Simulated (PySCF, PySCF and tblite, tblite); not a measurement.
**C4H7NSe: a path driven as rotation about a bond, and NMR exchange**

How fast is rotation about a bond in C4H7NSe (`C=CN(C)C=[Se]`), and when do the exchanging lines merge?

Programs: PySCF 2.14.0 with density-fitted response routines of our own, and tblite 0.8.0. All values are computed, except where a source is named. Atoms count from 0 throughout.

### 1 The starting structure

13 atoms, charge 0, multiplicity 1; geometry from: force field or distance geometry start.

Bonds of the start (Å): C0–C1 1.31, C0–H6 1.09, C0–H7 1.09, C1–H8 1.07, C1–N2 1.43, C3–H10 1.11, C3–H11 1.12, C3–H9 1.11, C4–H12 1.10, C4–Se5 1.76, N2–C3 1.45, N2–C4 1.43.

### 2 GFN2-xTB relaxation, start minimum

Job settings and geometry (Å):

```
{"job": {"xc": "GFN2-xTB", "basis": "xTB", "kind": "relax"}, "charge": 0, "multiplicity": 1}
C     -1.754000    -0.092400     1.008800
C     -1.085100    -0.413800    -0.065900
N      0.284300    -0.060400    -0.291100
C      1.140100     0.494900     0.737400
C      0.763800    -0.257300    -1.628000
Se     2.209800     0.218000    -2.520700
H     -2.792900    -0.421800     1.075600
H     -1.380800     0.498200     1.841900
H     -1.575300    -1.010700    -0.810800
H      1.881400     1.201300     0.318100
H      0.547200     1.038200     1.504700
H      1.623900    -0.362900     1.270600
H      0.133300    -0.831000    -2.323800
```

Launch:

```console
OMP_NUM_THREADS=1 python ens_run.py task.json out
```

This one command runs the whole study; its stages follow in the order run.

Output:

```text
step      E/eV     max force
  0    -494.69965    3.372
  1    -494.91564    1.528
  2    -494.98138    0.852
  3    -495.06298    0.728
  4    -495.12309    0.532
  5    -495.14479    0.499
  6    -495.17764    0.273
  7    -495.18636    0.259
  8    -495.19133    0.212
  9    -495.19521    0.179
 10    -495.20032    0.166
 11    -495.20560    0.256
 12    -495.21091    0.283
 13    -495.21554    0.216
 14    -495.21965    0.175
 15    -495.22282    0.121
 16    -495.22480    0.122
 17    -495.22610    0.109
 18    -495.22730    0.088
 19    -495.22859    0.104
 20    -495.22993    0.099
 21    -495.23137    0.102
 22    -495.23333    0.144
 23    -495.23642    0.174
 24    -495.24038    0.187
 25    -495.24408    0.205
 26    -495.24681    0.133
 27    -495.24884    0.148
 28    -495.25101    0.157
 29    -495.25295    0.098
 30    -495.25409    0.077
 31    -495.25470    0.082
 32    -495.25546    0.106
 33    -495.25676    0.140
 34    -495.25858    0.138
 35    -495.26045    0.116
 36    -495.26216    0.113
 37    -495.26385    0.135
 38    -495.26589    0.151
 39    -495.26765    0.128
 40    -495.26923    0.082
 41    -495.27027    0.100
 42    -495.27122    0.117
 43    -495.27227    0.092
 44    -495.27355    0.114
 45    -495.27468    0.083
 46    -495.27542    0.071
 47    -495.27589    0.070
 48    -495.27662    0.059
 49    -495.27729    0.060
 50    -495.27781    0.048
 51    -495.27813    0.038
 52    -495.27835    0.037
 53    -495.27859    0.048
 54    -495.27893    0.059
 55    -495.27932    0.054
 56    -495.27964    0.042
 57    -495.27982    0.038
 58    -495.27993    0.032
 59    -495.28003    0.029
 60    -495.28015    0.027
 61    -495.28028    0.025
 62    -495.28040    0.034
 63    -495.28053    0.036
 64    -495.28074    0.045
 65    -495.28116    0.065
 66    -495.28193    0.091
 67    -495.28287    0.080
 68    -495.28373    0.060
 69    -495.28423    0.054
 70    -495.28461    0.047
 71    -495.28506    0.068
 72    -495.28567    0.056
 73    -495.28622    0.045
 74    -495.28646    0.040
 75    -495.28669    0.035
 76    -495.28707    0.040
 77    -495.28738    0.036
 78    -495.28760    0.037
 79    -495.28777    0.035
 80    -495.28791    0.027
 81    -495.28809    0.032
 82    -495.28823    0.032
 83    -495.28843    0.030
 84    -495.28856    0.026
 85    -495.28866    0.026
 86    -495.28875    0.019
 87    -495.28883    0.019
 88    -495.28889    0.019
 89    -495.28892    0.013
 90    -495.28894    0.009
 91    -495.28895    0.008
 92    -495.28895    0.004
 93    -495.28895    0.003
 94    -495.28896    0.003
```

Gain 0.589 eV; displacement 0.34 Å root mean square.

### 3 Relaxed scan, rotation

Job settings and geometry (Å):

```
{"job": {"xc": "GFN2-xTB", "basis": "xTB", "coordinate": [["t", [0, 1, 2, 3], 0.25], ["t", [0, 1, 2, 4], 0.25], ["t", [8, 1, 2, 3], 0.25], ["t", [8, 1, 2, 4], 0.25]], "kind": "drive"}, "charge": 0, "multiplicity": 1}
C     -1.658506    -0.247807     1.089264
C     -1.063482    -0.391928    -0.089686
N      0.242150    -0.033936    -0.387473
C      1.050233     0.548599     0.656510
C      0.727523    -0.229553    -1.617140
Se     2.354570     0.147740    -2.225987
H     -2.678674    -0.559343     1.214973
H     -1.176648     0.171535     1.952813
H     -1.599688    -0.821065    -0.925197
H      2.039313     0.766034     0.258281
H      0.594910     1.474430     1.010387
H      1.145309    -0.148810     1.489690
H      0.018600    -0.675409    -2.309595
```

Output:

```text
point  coordinate     E/eV
  0    -75.300     -495.26987
  1    -60.600     -495.21801
  2    -45.800     -495.13806
  3    -30.600     -495.05328
  4    -15.300     -494.99291
  5      0.200     -494.98063
  6     15.600     -495.02058
  7     30.700     -495.09281
  8     45.600     -495.16352
  9     60.200     -495.20544
 10     75.000     -495.21612
 11     90.000     -495.21471
```

The highest point is number 5, 6.7 kcal/mol above the first.

### 4 Nudged elastic band, leg 1

The job, as its differences from that of step 3:

```diff
@@ -1,2 +1,2 @@
-{"job": {"xc": "GFN2-xTB", "basis": "xTB", "coordinate": [["t", [0, 1, 2, 3], 0.25], ["t", [0, 1, 2, 4], 0.25], ["t", [8, 1, 2, 3], 0.25], ["t", [8, 1, 2, 4], 0.25]], "kind": "drive"}, "charge": 0, "multiplicity": 1}
+{"job": {"xc": "GFN2-xTB", "basis": "xTB", "kind": "neb"}, "charge": 0, "multiplicity": 1}
 C     -1.658506    -0.247807     1.089264
```

Output:

```text
image   E - E0 / eV
  0       0.0000
  1       0.0667
  2       0.2134
  3       0.3119
  4       0.2273
  5       0.0967
  6       0.0691
```

The highest point is number 3, 7.2 kcal/mol above the first.

### 5 Saddle search, leg 1

Job settings and geometry (Å):

```
{"job": {"xc": "GFN2-xTB", "basis": "xTB", "kind": "saddle"}, "charge": 0, "multiplicity": 1}
C     -1.888291    -0.026906     0.676410
C     -0.887011    -0.729184     0.185546
N      0.308764    -0.124760    -0.286932
C      1.305152     0.205197     0.703743
C      0.471925     0.180101    -1.566128
Se     1.885724     0.999447    -2.273056
H     -2.772215    -0.502480     1.062297
H     -1.856828     1.049572     0.713303
H     -0.903879    -1.813058     0.138338
H      2.298168     0.016185     0.293988
H      1.244734     1.262561     0.971941
H      1.146531    -0.404735     1.590854
H     -0.352775    -0.111939    -2.210303
```

Output:

```text
step      E/eV     max force
  0    -494.97709   0.0447
  1    -494.97884   0.0155
  2    -494.97882   0.0670
  3    -494.97894   0.0237
  4    -494.97906   0.0467
  5    -494.97929   0.0516
  6    -494.97966   0.0294
  7    -494.97994   0.0770
  8    -494.97988   0.0122
  9    -494.98015   0.0251
 10    -494.98044   0.0310
 11    -494.98078   0.0189
 12    -494.98114   0.0481
 13    -494.98097   0.0080
 14    -494.98121   0.0158
 15    -494.98145   0.0194
 16    -494.98170   0.0116
 17    -494.98198   0.0309
 18    -494.98183   0.0050
 19    -494.98200   0.0106
 20    -494.98216   0.0121
 21    -494.98232   0.0073
 22    -494.98250   0.0189
 23    -494.98266   0.0234
 24    -494.98279   0.0242
 25    -494.98289   0.0239
 26    -494.98298   0.0119
 27    -494.98300   0.0084
 28    -494.98302   0.0046
 29    -494.98302   0.0017
lowest wavenumbers (cm-1): -135.7 59.9 113.0 202.9 254.7 262.3
```

Point group C1; 1 imaginary mode, 136i cm⁻¹, carried by C0, H7, H8, C1. Steps downhill from it reached both ends.

### 6 Saddle search, other pyramid

Job settings and geometry (Å):

```
{"job": {"xc": "GFN2-xTB", "basis": "xTB", "kind": "saddle"}, "charge": 0, "multiplicity": 1}
C     -1.898541     0.058074     0.645797
C     -0.894713    -0.674808     0.206740
N      0.318258    -0.104858    -0.268027
C      0.413872     0.094066    -1.692023
C      1.274797     0.228325     0.587347
Se     2.859371     0.949926     0.218255
H     -2.804349    -0.392236     1.009863
H     -1.850879     1.134348     0.652544
H     -0.930585    -1.758660     0.189022
H      1.358056     0.587357    -1.916337
H      0.373592    -0.865606    -2.210579
H     -0.413485     0.716981    -2.037755
H      1.028998     0.016711     1.624707
```

Output:

```text
step      E/eV     max force
  0    -494.99153   0.0630
  1    -494.98588   0.0964
  2    -494.98184   0.1609
  3    -494.98031   0.1773
  4    -494.98232   0.0608
  5    -494.98278   0.0500
  6    -494.98216   0.1354
  7    -494.98275   0.0352
  8    -494.98293   0.0108
  9    -494.98287   0.0551
 10    -494.98298   0.0055
 11    -494.98298   0.0287
 12    -494.98301   0.0071
 13    -494.98302   0.0086
 14    -494.98302   0.0014
lowest wavenumbers (cm-1): -135.6 55.9 112.5 202.9 254.6 262.4
```

Point group C1; 1 imaginary mode, 136i cm⁻¹, carried by C0, H7, H8, C1. Steps downhill from it reached both ends.

### 7 Shieldings, start: PBE0/pcSseg-1

Job settings and geometry (Å):

```
{"job": {"kind": "nmr", "xc": "PBE0", "basis": "pcSseg-1", "pop": false}, "charge": 0, "multiplicity": 1}
C     -1.658506    -0.247807     1.089264
C     -1.063482    -0.391928    -0.089686
N      0.242150    -0.033936    -0.387473
C      1.050233     0.548599     0.656510
C      0.727523    -0.229553    -1.617140
Se     2.354570     0.147740    -2.225987
H     -2.678674    -0.559343     1.214973
H     -1.176648     0.171535     1.952813
H     -1.599688    -0.821065    -0.925197
H      2.039313     0.766034     0.258281
H      0.594910     1.474430     1.010387
H      1.145309    -0.148810     1.489690
H      0.018600    -0.675409    -2.309595
```

Output:

```text
coarse grid: 50480 points
cycle   1  E = -2612.0294442455  dE = -1.498e-01  |g| = 7.336e-01  |ddm| = 3.361e+00
cycle   2  E = -2611.8822403892  dE =  1.472e-01  |g| = 8.906e-01  |ddm| = 1.418e+00
cycle   3  E = -2612.0467133299  dE = -1.645e-01  |g| = 4.339e-01  |ddm| = 1.285e+00
cycle   4  E = -2612.0920415441  dE = -4.533e-02  |g| = 5.344e-02  |ddm| = 4.341e-01
cycle   5  E = -2612.0923766181  dE = -3.351e-04  |g| = 2.158e-02  |ddm| = 6.612e-02
cycle   6  E = -2612.0925104808  dE = -1.339e-04  |g| = 5.962e-03  |ddm| = 3.334e-02
cycle   7  E = -2612.0925202376  dE = -9.757e-06  |g| = 1.832e-03  |ddm| = 6.173e-03
final grid: 106504 points
cycle   8  E = -2612.0925527556  dE =  1.225e-06  |g| = 2.813e-03  |ddm| = 4.839e-03
cycle   9  E = -2612.0925472538  dE =  5.502e-06  |g| = 5.300e-03  |ddm| = 8.135e-03
cycle  10  E = -2612.0925547962  dE = -7.542e-06  |g| = 8.535e-04  |ddm| = 5.644e-03
cycle  11  E = -2612.0925549555  dE = -1.593e-07  |g| = 7.637e-05  |ddm| = 6.629e-04
cycle  12  E = -2612.0925549573  dE = -1.841e-09  |g| = 2.147e-05  |ddm| = 1.071e-04
cycle  13  E = -2612.0925549574  dE = -8.367e-11  |g| = 1.853e-06  |ddm| = 1.484e-05
converged SCF energy = -2612.0925549574

GIAO shielding tensors (ppm)
atom      isotropic    diamagn.    paramagn.     s11        s22        s33       span
  0 C       86.700     255.915    -169.215      0.808     87.442    171.851    171.043
  1 C       39.910     253.233    -213.324    -59.182     63.630    115.281    174.463
  2 N       61.142     331.154    -270.012    -77.470     77.565    183.331    260.800
  3 C      154.086     248.340     -94.254    130.417    154.728    177.113     46.696
  4 C      -26.338     251.581    -277.919   -197.488     10.912    107.563    305.051
  5 Se     799.177    2998.796   -2199.619   -498.116    870.992   2024.655   2522.771
  6 H       26.968      29.133      -2.165     25.086     26.205     29.613      4.527
  7 H       26.998      32.429      -5.432     24.319     24.969     31.704      7.385
  8 H       24.949      31.874      -6.925     22.151     24.243     28.454      6.303
  9 H       25.652      29.341      -3.689     18.286     27.023     31.647     13.361
 10 H       29.078      30.887      -1.810     25.036     26.877     35.321     10.285
 11 H       29.077      30.892      -1.815     25.029     26.894     35.309     10.280
 12 H       21.683      30.023      -8.340     15.576     17.348     32.125     16.549
```

It took 14 s on 1 thread of Intel Xeon 6975P-C, shared host; peak memory 0.77 GiB.

In short: HOMO -5.91 eV, LUMO -1.55 eV; dipole 3.83 D.

[end of part 1 of 2]
